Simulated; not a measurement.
# Zn4Se3S: lattice vibrations and screening, part 3 of 3

This session takes Zn4Se3S and sets out to relax the cell, relax to small forces and stress and get the zone-centre modes.

DFT PBEsol, scalar-relativistic, plane waves, PAW.

## (4) Tight relaxation for the response runs


Input file input.yaml:

```yaml
crystal:
  lattice:
    - [5.5637543236, 0.0, 0.0]
    - [0.0, -5.5637543236, 0.0]
    - [0.0, 0.0, -5.5637543236]
  atoms:
    - { symbol: Zn, position: [0.006747665, 0.493252335, 0.493252335] }
    - { symbol: Zn, position: [0.493252335, 0.006747665, 0.493252335] }
    - { symbol: Zn, position: [0.493252335, 0.493252335, 0.006747665] }
    - { symbol: Zn, position: [0.006747665, 0.006747665, 0.006747665] }
    - { symbol: S, position: [0.25, 0.25, 0.25] }
    - { symbol: Se, position: [0.75, 0.75, 0.25] }
    - { symbol: Se, position: [0.75, 0.25, 0.75] }
    - { symbol: Se, position: [0.25, 0.75, 0.75] }
basis:
  ecutwfc: 420
kpoints:
  mp_grid: { grid: [6, 6, 6] }
hamiltonian:
  xc: pbesol
scf:
  occupations: { method: fixed }
output:
  forces: true
  stress: true
  eigenvalues: true
relax:
  adjacent_minimum: "off"
  f_tol: 0.0015
  max_steps: 50
  cell: { stress_tol: 0.02 }
```

Started as:

```bash
$ dft run input.yaml --threads 2 --pin off --max-ram 5120MiB --backend cpu --events-out ev --progress --plain --runs-dir out
```

The log of the run, shortened:

```text
Warning: RAYON_NUM_THREADS=2 ignored (pool sized by the plan → 2); use --threads N
[...]
Pseudopotentials: kind: paw
Pseudopotential: Zn, paw, valence charge 12, recommended cutoff 420 eV (normal), Zn.paw
Pseudopotential: S, paw, valence charge 6, recommended cutoff 420 eV (normal), S.paw
Pseudopotential: Se, paw, valence charge 16, recommended cutoff 420 eV (normal), Se.paw
Functional definition: PBEsol
[...]
Crystal: 8 atoms, lattice volume = 172.228 Å³
[...]
    - [0.0, 0.0, -5.5637543236]
  atoms:
    - { symbol: Zn, position: [0.006747665, 0.49325233500000004, 0.49325233500000004] }
    - { symbol: Zn, position: [0.49325233500000004, 0.006747665, 0.49325233500000004] }
    - { symbol: Zn, position: [0.49325233500000004, 0.49325233500000004, 0.006747665] }
    - { symbol: Zn, position: [0.006747665, 0.006747665, 0.006747665] }
    - { symbol: S, position: [0.25, 0.25, 0.25] }
    - { symbol: Se, position: [0.75, 0.75, 0.25] }
    - { symbol: Se, position: [0.75, 0.25, 0.75] }
    - { symbol: Se, position: [0.25, 0.75, 0.75] }
```

Wall time 80 s (2 threads of Intel Xeon at 2.50GHz (Skylake/Cascade Lake), shared host); peak memory 0.55 GiB.

Relaxation path:

| step | E - E(step 1) (eV/cell) | largest force component (eV/Å) | pressure (GPa) | volume (Å³) |
| --- | --- | --- | --- | --- |
| 1 | 0.0000 | 0.0005 | 0.00 | 172.23 |
| 2 | 0.0000 | 0.0005 | 0.00 | 172.23 |

Step 1 is the start. Step 2 repeats the geometry before it on a plane-wave basis chosen anew for that cell, so its energy need not be comparable with the rows above.

|  | before | after | change |
| --- | --- | --- | --- |
| a (Å) | 5.564 | 5.564 | 0.0 % |
| b (Å) | 5.564 | 5.564 | 0.0 % |
| c (Å) | 5.564 | 5.564 | 0.0 % |
| volume (Å³/atom) | 21.53 | 21.53 | 0.0 % |
| shortest distance (Å) | 2.344 | 2.344 | 0.0 % |
| space group (0.01 Å) | P-43m | P-43m | same |

The run keeps the 24 symmetry operations of the start, so it could not have lowered the symmetry.

## (5) Phonons at the zone centre

input.yaml, as its differences from that of step 4:

```diff
@@ -17,3 +17,3 @@
 kpoints:
-  mp_grid: { grid: [6, 6, 6] }
+  mp_grid: { grid: [4, 4, 4] }
 hamiltonian:
@@ -23,9 +23,7 @@
 output:
-  forces: true
-  stress: true
   eigenvalues: true
-relax:
-  adjacent_minimum: "off"
-  f_tol: 0.0015
-  max_steps: 50
-  cell: { stress_tol: 0.02 }
+phonons:
+  method: dfpt
+  dielectric: true
+  rigid_motions: translations
+  eigenvectors: true
```

Started as:

```bash
$ dft run input.yaml --threads 2 --pin off --max-ram 5120MiB --backend cpu --events-out ev --progress --plain --runs-dir out
```

The log of the run:

```text
Warning: RAYON_NUM_THREADS=2 ignored (pool sized by the plan → 2); use --threads N
[... 8 set-up lines as earlier in the session ...]
Crystal: 8 atoms, lattice volume = 172.228 Å³
Basis set: ecut = 420 eV, 3407 PW (Γ), exchange–correlation on 80×80×80 points (8 copies of the dense FFT grid, shifted against one another)
Bands: 62, of which v1, the nominal top of the filled ones, is band 51 counted from 1 (50 counted from 0)
[... 1 set-up line as earlier in the session ...]
k-points: 36 of 64 (irreducible under 1 space group operation, time reversal used)
[... 13 set-up lines as earlier in the session ...]
SCF iter   1: F=—  HF=-30286.759070 eV  |F-HF|=—  |Δ(HF+E_count)|=         —  Δρ=4.42e-3  dr2=3.67e-2  ethr=1.77e-3  ⟨swp⟩=5.2  Hψ=8007  notcnv=0  defer=285
preconditioner: auto → Resta (q_TF=auto, 2.500 Å⁻¹)  ε∞=5.7  [insulator: Δε(μ)=1.362 eV  Ē_g=11.025 eV  n_scr=32 (ndim 8)  ℏωp=24.0 eV  f_vac=0.089  ε∞_Penn≈5.7]
SCF iter   2: F=—  HF=-30286.748111 eV  |F-HF|=—  |Δ(HF+E_count)|=   1.10e-2  Δρ=1.53e-3  dr2=7.45e-3  ethr=3.60e-5  ⟨swp⟩=2.0  Hψ=3847  notcnv=0  defer=317
SCF iter   3: F=—  HF=-30286.746770 eV  |F-HF|=—  |Δ(HF+E_count)|=   1.34e-3  Δρ=1.21e-3  dr2=2.05e-3  ethr=7.30e-6  ⟨swp⟩=2.0  Hψ=3396  notcnv=0  defer=317
SCF iter   4: F=—  HF=-30286.746238 eV  |F-HF|=—  |Δ(HF+E_count)|=   5.32e-4  Δρ=3.63e-4  dr2=2.80e-4  ethr=2.01e-6  ⟨swp⟩=2.0  Hψ=3295  notcnv=0  defer=317
SCF iter   5: F=—  HF=-30286.746343 eV  |F-HF|=—  |Δ(HF+E_count)|=   1.05e-4  Δρ=1.18e-4  dr2=3.08e-5  ethr=2.74e-7  ⟨swp⟩=2.0  Hψ=3338  notcnv=0  defer=245
SCF iter   6: F=—  HF=-30286.746377 eV  |F-HF|=—  |Δ(HF+E_count)|=   3.33e-5  Δρ=3.85e-5  dr2=2.66e-6  ethr=3.02e-8  ⟨swp⟩=2.0  Hψ=3360  notcnv=0  defer=170
SCF iter   7: F=—  HF=-30286.746382 eV  |F-HF|=—  |Δ(HF+E_count)|=   5.84e-6  Δρ=9.16e-6  dr2=1.43e-7  ethr=2.61e-9  ⟨swp⟩=2.0  Hψ=3900  notcnv=0  defer=169
SCF iter   8: F=—  HF=-30286.746383 eV  |F-HF|=—  |Δ(HF+E_count)|=   2.52e-7  Δρ=3.09e-6  dr2=1.51e-8  ethr=1.41e-10  ⟨swp⟩=2.0  Hψ=3900  notcnv=0  defer=169
SCF iter   9: F=—  HF=-30286.746383 eV  |F-HF|=—  |Δ(HF+E_count)|=   7.84e-9  Δρ=7.45e-7  dr2=1.30e-9  ethr=1.49e-11  ⟨swp⟩=2.0  Hψ=3900  notcnv=0  defer=169
SCF iter  10: F=—  HF=-30286.746383 eV  |F-HF|=—  |Δ(HF+E_count)|=  7.13e-10  Δρ=3.42e-7  dr2=3.07e-10  ethr=1.28e-12  ⟨swp⟩=2.0  Hψ=3900  notcnv=0  defer=169
SCF iter  11: F=-30286.746383 eV  HF=-30286.746383 eV  |F-HF|=3.64e-12  |Δ(HF+E_count)|=  2.07e-10  Δρ=1.25e-7  dr2=2.62e-11  ethr=1.00e-12  ⟨swp⟩=13.2  Hψ=14960  notcnv=0
SCF 1 converged in 11 iterations: F = -30286.746383 eV  dr2 = 2.62e-11
DFPT response loops at Γ: preconditioner auto → Resta (q_TF=auto, 2.500 Å⁻¹)  ε∞=6.6 (no band partly filled); β = 1.00, the filter's whole step (`scf.mixing.beta` (0.50) is not read by the response loops at its default; to damp them type it under 1.00, their step now; it binds the ground state too); Broyden in place of MSR1
── the response to a field inside a basis, on 6×6×6 k-points: an SCF that follows is theirs, and a resumed run solves both again ──
Bands: 52, of which v1, the nominal top of the filled ones, is band 51 counted from 1 (50 counted from 0)
k-points: 10 of 216 (time reversal used)
[... 2 set-up lines as earlier in the session ...]
Eigensolver: Dense (10 Hₖ)
SCF iter   1: F=—  HF=-30286.310568 eV  |F-HF|=—  |Δ(HF+E_count)|=         —  Δρ=7.21e-4  dr2=4.06e-4  ethr=1.00e-1
preconditioner: auto → Resta (q_TF=auto, 2.500 Å⁻¹)  ε∞=8.0  [insulator: Δε(μ)=2.043 eV  Ē_g=9.064 eV  n_scr=32 (ndim 8)  ℏωp=24.0 eV  f_vac=0.077  ε∞_Penn≈8.0]
SCF iter   2: F=—  HF=-30286.310480 eV  |F-HF|=—  |Δ(HF+E_count)|=   8.85e-5  Δρ=2.82e-4  dr2=7.90e-5  ethr=3.98e-7
SCF iter   3: F=—  HF=-30286.310478 eV  |F-HF|=—  |Δ(HF+E_count)|=   1.85e-6  Δρ=1.71e-4  dr2=3.15e-5  ethr=7.75e-8
SCF iter   4: F=—  HF=-30286.310496 eV  |F-HF|=—  |Δ(HF+E_count)|=   1.79e-5  Δρ=4.50e-5  dr2=4.38e-6  ethr=3.09e-8
SCF iter   5: F=—  HF=-30286.310497 eV  |F-HF|=—  |Δ(HF+E_count)|=   9.63e-7  Δρ=1.48e-5  dr2=6.03e-7  ethr=4.29e-9
SCF iter   6: F=-30286.310497 eV  HF=-30286.310497 eV  |F-HF|=5.48e-8  |Δ(HF+E_count)|=   4.71e-7  Δρ=4.53e-6  dr2=2.88e-8  ethr=5.91e-10
SCF 1 converged in 6 iterations: F = -30286.310497 eV  dr2 = 2.88e-8
DFPT response loops at Γ: preconditioner auto → Resta (q_TF=auto, 2.500 Å⁻¹)  ε∞=5.4 (no band partly filled); β = 1.00, the filter's whole step (`scf.mixing.beta` (0.50) is not read by the response loops at its default; to damp them type it under 1.00, their step now; it binds the ground state too); Broyden in place of MSR1
WARN: field response: ε∞ stands inside a basis, on 6×6×6 points; the force constants stand on the 4×4×4 k-mesh, whose period is 8.70 times the interband length at k = (0.0000, 0.0000, 0.0000), direct gap 1.393 eV, under 14: take them and everything formed from them as unconverged, and compare with a denser kpoints.mp_grid
SCF converged after 11 iterations
Free energy (F): -30286.746383 eV
Harris-Foulkes:  -30286.746383 eV  (|F-HF|=3.64e-12)
Internal energy: -30286.746383 eV  (E = F + TS)
E sigma→0 (E₀):  -30286.746383 eV
Fermi energy:    6.743187 eV
--- Per-component energies (eV) ---
  E_band       = -1133.982506
  E_kinetic    = 989.837356
  E_local      = -15356.129923  (includes V_loc(G=0)·N_el)
  E_nonlocal   = 711.565662
  E_hartree    = 7024.493085
  E_xc         = -949.618228
  E_vxc        = -592.812402  (∫ρ·V_xc dr)
  E_paw        = -13351.143961  (= ΣΔE_a)
  E_vpaw       = -935.426449  (= ΣTr[D̂ρ^β])
  E_aug_tail   = -0.003169  (compensation charges beyond the density's cutoff)
  E_ewald      = -9362.023924
  E_core_change = 6.276720  (= ΣΔE_core)
  E_smearing   = -0.000000  (= −TS)
  E_closure    = 0.000000  (closes the sum)
  Σ components = -30286.746383   (vs F -30286.746383, Δ=0.00e0)
--- Band table (eV; the first three rows and the last of 36) ---
  k-point 0: bands = ["-40.1290", "-40.1290", "-40.1290", "-40.1237", "-40.1237", "-40.1234", "-40.1175", "-40.1175", "-40.1175", "-40.1169", "-40.1169", "-40.1169", "-40.1090", "-40.1087", "-40.1087", "-6.6670", "-5.5360", "-5.4858", "-5.4858", "0.0979", "0.0979", "0.0979", "0.1491", "0.1491", "0.1491", "0.4094", "0.4094", "0.4094", "0.4269", "0.4269", "0.4269", "0.5475", "0.5475", "0.6059", "0.6059", "0.6059", "0.7273", "0.7273", "0.7716", "1.8861", "1.8861", "1.8861", "4.3042", "4.3042", "4.3042", "4.5418", "4.5418", "4.5418", "6.7432", "6.7432", "6.7432", "8.1367", "9.4917", "9.4917", "9.8694", "10.2301", "10.2301", "10.2301", "12.6029", "12.6029", "12.6029", "16.9555"]
  k-point 1: bands = ["-40.1290", "-40.1290", "-40.1290", "-40.1237", "-40.1237", "-40.1235", "-40.1175", "-40.1174", "-40.1174", "-40.1170", "-40.1170", "-40.1169", "-40.1089", "-40.1088", "-40.1087", "-6.5206", "-5.7048", "-5.5143", "-5.4828", "0.0856", "0.1328", "0.1448", "0.1448", "0.1939", "0.1939", "0.3646", "0.3646", "0.3766", "0.4000", "0.4385", "0.4385", "0.5330", "0.5558", "0.5840", "0.5840", "0.5862", "0.5977", "0.8096", "0.8276", "1.9028", "1.9028", "2.5292", "4.0548", "4.0981", "4.0981", "4.2262", "4.7110", "4.7110", "5.4563", "6.3048", "6.3048", "9.5052", "9.8667", "10.4629", "10.4632", "10.7305", "11.0806", "11.0806", "11.8402", "13.2836", "13.2836", "15.6774"]
  k-point 2: bands = ["-40.1290", "-40.1290", "-40.1290", "-40.1237", "-40.1236", "-40.1235", "-40.1175", "-40.1172", "-40.1172", "-40.1171", "-40.1171", "-40.1169", "-40.1089", "-40.1088", "-40.1087", "-6.1438", "-6.1323", "-5.5133", "-5.4797", "0.0719", "0.1132", "0.2154", "0.2154", "0.2513", "0.2513", "0.2764", "0.2764", "0.3523", "0.3790", "0.5062", "0.5082", "0.5082", "0.5149", "0.5149", "0.5267", "0.5714", "0.5821", "0.8881", "0.8934", "1.9241", "1.9241", "3.6284", "3.8299", "3.8299", "3.8440", "3.9492", "4.0780", "5.2595", "5.2595", "5.5936", "5.5936", "10.6031", "10.6262", "10.7300", "10.9222", "12.1498", "12.2110", "12.4153", "12.4153", "13.7822", "13.8393", "14.3180"]
  k-point 35: bands = ["-40.1291", "-40.1289", "-40.1289", "-40.1236", "-40.1236", "-40.1236", "-40.1172", "-40.1172", "-40.1172", "-40.1171", "-40.1171", "-40.1171", "-40.1088", "-40.1088", "-40.1088", "-5.8301", "-5.7865", "-5.7865", "-5.7865", "0.1916", "0.1916", "0.1916", "0.2371", "0.2371", "0.2371", "0.2563", "0.2563", "0.5687", "0.5687", "0.5687", "0.5695", "0.5695", "0.5727", "0.5727", "0.5727", "0.7124", "0.7124", "0.7124", "0.7581", "1.2246", "1.2246", "1.2246", "1.4882", "5.5198", "5.5198", "5.5198", "5.9470", "5.9470", "5.9470", "6.0658", "6.0658", "9.2010", "9.4384", "9.4384", "9.4384", "12.9137", "12.9137", "13.1943", "13.1943", "13.1943", "13.2675", "13.2675"]
--- Phonons (Γ-DFPT): 4 representative perturbations + reference, on 36 of 64 k-points (Σ response iterations 16) ---
  k mesh reduced under 1 symmetry operation, with k and −k counted as one. Each operation leaves every solved perturbation unchanged. A smaller set is not considered because the run solves the response to a homogeneous field
  ASR residual: 1.247e-4 → 0.000e0 eV/Å²; symmetrization residual: 1.743e-5 eV/Å²
  ASR residual per site (eV/Å²): 1.12e-4 1.12e-4 1.12e-4 1.12e-4 2.65e-5 1.25e-4 1.25e-4 1.25e-4
  Γ frequencies (cm⁻¹): 0.00 0.00 0.00 70.26 70.26 70.26 74.29 74.29 74.29 200.29 203.15 203.15 204.37 204.37 204.37 213.13 213.13 213.13 217.51 217.51 217.51 287.51 287.51 287.51
  ε∞ (high-frequency dielectric tensor):
        7.089512     0.000000    -0.000000
        0.000000     7.089512    -0.000000
       -0.000000    -0.000000     7.089512
  ε⁰ (static dielectric tensor: ions relaxed, cell fixed):
       10.020700     0.000000    -0.000000
        0.000000    10.020700     0.000000
       -0.000000     0.000000    10.020700
  ε⁰ − ε∞ (ionic part):
        2.931188     0.000000     0.000000
        0.000000     2.931188     0.000000
        0.000000     0.000000     2.931188
  softest optical mode at Γ: 70.26 cm⁻¹; the repairs (sum rule, projections) moved no ω² at Γ by more than (2.06 cm⁻¹)²
  Born effective charges Z* (e; rows j = field, columns β = displacement):
    site 0:
         2.00645   -0.00844   -0.00844
        -0.00844    2.00645   -0.00844
        -0.00844   -0.00844    2.00645
    site 1:
         2.00645   -0.00844    0.00844
        -0.00844    2.00645    0.00844
         0.00844    0.00844    2.00645
    site 2:
         2.00645    0.00844   -0.00844
         0.00844    2.00645    0.00844
        -0.00844    0.00844    2.00645
    site 3:
         2.00645    0.00844    0.00844
         0.00844    2.00645   -0.00844
         0.00844   -0.00844    2.00645
    site 4:
        -2.20488    0.00000   -0.00000
        -0.00000   -2.20488    0.00000
         0.00000    0.00000   -2.20488
    site 5:
        -1.99348    0.00000   -0.00000
         0.00000   -1.99348   -0.00000
        -0.00000    0.00000   -1.83396
    site 6:
        -1.99348   -0.00000    0.00000
         0.00000   -1.83396    0.00000
        -0.00000    0.00000   -1.99348
    site 7:
        -1.83396    0.00000    0.00000
        -0.00000   -1.99348    0.00000
         0.00000    0.00000   -1.99348
  Z* charge neutrality: 6.192e-3 e pre-enforcement
  solved inside a basis spanned on kpoints, on 6×6×6 k-points, its susceptibility summed on 8×8×8: ε∞ is read to err by 4.9e-2, Z* by 2.4e-2 e (field_mesh: kpoints solves on kpoints); Z* is corrected for what the basis lacks
  optical modes at Γ without the LO–TO term, one row a degenerate level:
      ω (cm⁻¹)  modes    IR ((D/Å)²/amu)
         70.26      3             0.0000
         74.29      3             0.0000
        200.29      1             0.0000
        203.15      2             0.0000
        204.37      3             4.5378
        213.13      3            20.4912
        217.51      3             0.0000
        287.51      3            12.4275
  optical modes at Γ + LO–TO along q̂ = [1.0000, 0.0000, 0.0000]:
      ω (cm⁻¹)  modes    IR ((D/Å)²/amu)
         70.26      3             0.0000
         74.29      2             0.0000
         74.29      1             0.0000
        200.29      1             0.0000
        203.15      2             0.0000
        204.37      2             3.0252
        205.66      1             0.0537
        213.13      2            13.6608
        217.51      3             0.0000
        237.35      1             4.6504
        287.51      2             8.2850
        305.01      1             7.7814
  optical modes at Γ + LO–TO along q̂ = [0.0000, 1.0000, 0.0000]:
      ω (cm⁻¹)  modes    IR ((D/Å)²/amu)
         70.26      3             0.0000
         74.29      2             0.0000
         74.29      1             0.0000
        200.29      1             0.0000
        203.15      2             0.0000
        204.37      2             3.0252
        205.66      1             0.0537
        213.13      2            13.6608
        217.51      3             0.0000
        237.35      1             4.6504
        287.51      2             8.2850
        305.01      1             7.7814
  optical modes at Γ + LO–TO along q̂ = [0.0000, 0.0000, 1.0000]:
      ω (cm⁻¹)  modes    IR ((D/Å)²/amu)
         70.26      3             0.0000
         74.29      2             0.0000
         74.29      1             0.0000
        200.29      1             0.0000
        203.15      2             0.0000
        204.37      2             3.0252
        205.66      1             0.0537
        213.13      2            13.6608
        217.51      3             0.0000
        237.35      1             4.6504
        287.51      2             8.2850
        305.01      1             7.7814
```

Run time: 13 min. Hardware: 2 threads of Intel Xeon at 2.50GHz (Skylake/Cascade Lake), shared host; peak memory 1.9 GiB.

Optical levels at the zone centre, without the three acoustic modes and without the macroscopic field of LO modes (i: imaginary):

```csv
cm⁻¹,THz,modes,IR intensity ((D/Å)²/amu)
70,2.11,3,0.00
74,2.23,3,0.00
200,6.00,1,0.00
203,6.09,2,0.00
204,6.13,3,4.54
213,6.39,3,20.49
218,6.52,3,0.00
288,8.62,3,12.43
```

Displacements in the lowest optical mode (70 cm⁻¹), eigenvector over the root of the mass, scaled so that the longest move is 1. It is one member of a degenerate level, so its direction within the level is arbitrary.

```csv
atom,x,y,z
Zn1,0.82,-0.40,-0.42
Zn2,0.02,0.40,0.42
Zn3,-0.02,0.40,0.42
Zn4,-0.82,-0.40,-0.42
S5,0.00,0.00,0.00
Se6,0.00,0.61,0.00
Se7,0.00,0.00,0.58
Se8,0.00,-0.61,-0.58
```

Displacements in the highest mode (288 cm⁻¹), eigenvector over the root of the mass, scaled so that the longest move is 1. It is one member of a degenerate level, so its direction within the level is arbitrary.

```csv
atom,x,y,z
Zn1,0.14,0.14,0.14
Zn2,0.05,0.05,-0.05
Zn3,0.05,-0.05,0.05
Zn4,-0.05,0.05,0.05
S5,-0.58,-0.58,-0.58
Se6,0.03,0.03,0.02
Se7,0.03,0.02,0.03
Se8,0.02,0.03,0.03
```

Born effective charges (e), diagonal parts, one row a distinct site:

```csv
atom,Z*xx,Z*yy,Z*zz,mean
Zn1,2.01,2.01,2.01,2.01
S5,-2.20,-2.20,-2.20,-2.20
Se6,-1.99,-1.99,-1.83,-1.94
```

Each polar mode adds Δε = (4.92064×10⁷/V)·S/ν² along x (S its oscillator strength in e²/amu, ν in cm⁻¹, V = 172.23 Å³):

```csv
ν (cm⁻¹),S_xx,Δε
204.4,0.0656,0.45
213.1,0.2961,1.86
287.5,0.1796,0.62
```

The sum is 2.93; with ε∞,xx = 7.09 that makes 10.02, and the run's static tensor has 10.02.

For a wave vector along x the longitudinal modes lie at 206, 237, 305 cm⁻¹. The Lyddane–Sachs–Teller product Π(ν_LO/ν_TO)² = 1.41 matches ε0/ε∞ = 1.41.

## (6) What came out

This closing draws on all 3 parts. Changes of volume or cell count from the first structure of part 1.

| quantity | value |
| --- | --- |
| relaxed cell | a = 5.564 Å, b = 5.564 Å, c = 5.564 Å, α = 90.00°, β = 90.00°, γ = 90.00° |
| space group (0.01 Å) | P-43m (No. 215) |
| volume | 21.53 Å³/atom |
| formation energy (elements from runs with the same settings, not shown) | -0.70 eV/atom |
| optical modes at Γ (without the LO field) | 70 to 288 cm⁻¹ |
| ε∞, principal values | 7.09 |
| ε0 with the ions free | 10.0 |
| mean Born charges | Zn +2.01, S -2.20, Se -1.94 e |
| LO modes for q along x | 206, 237, 305 cm⁻¹ |

Relaxation lowered the volume by 2.0 %. All optical modes at Γ are real, so no distortion that keeps the cell lowers the energy to second order; that says nothing of other wave vectors. Of the static screening, 29 % comes from the ions' motion, most of it from the mode at 213 cm⁻¹. By the run's own warning the mesh is too coarse for the force constants and what follows from them.
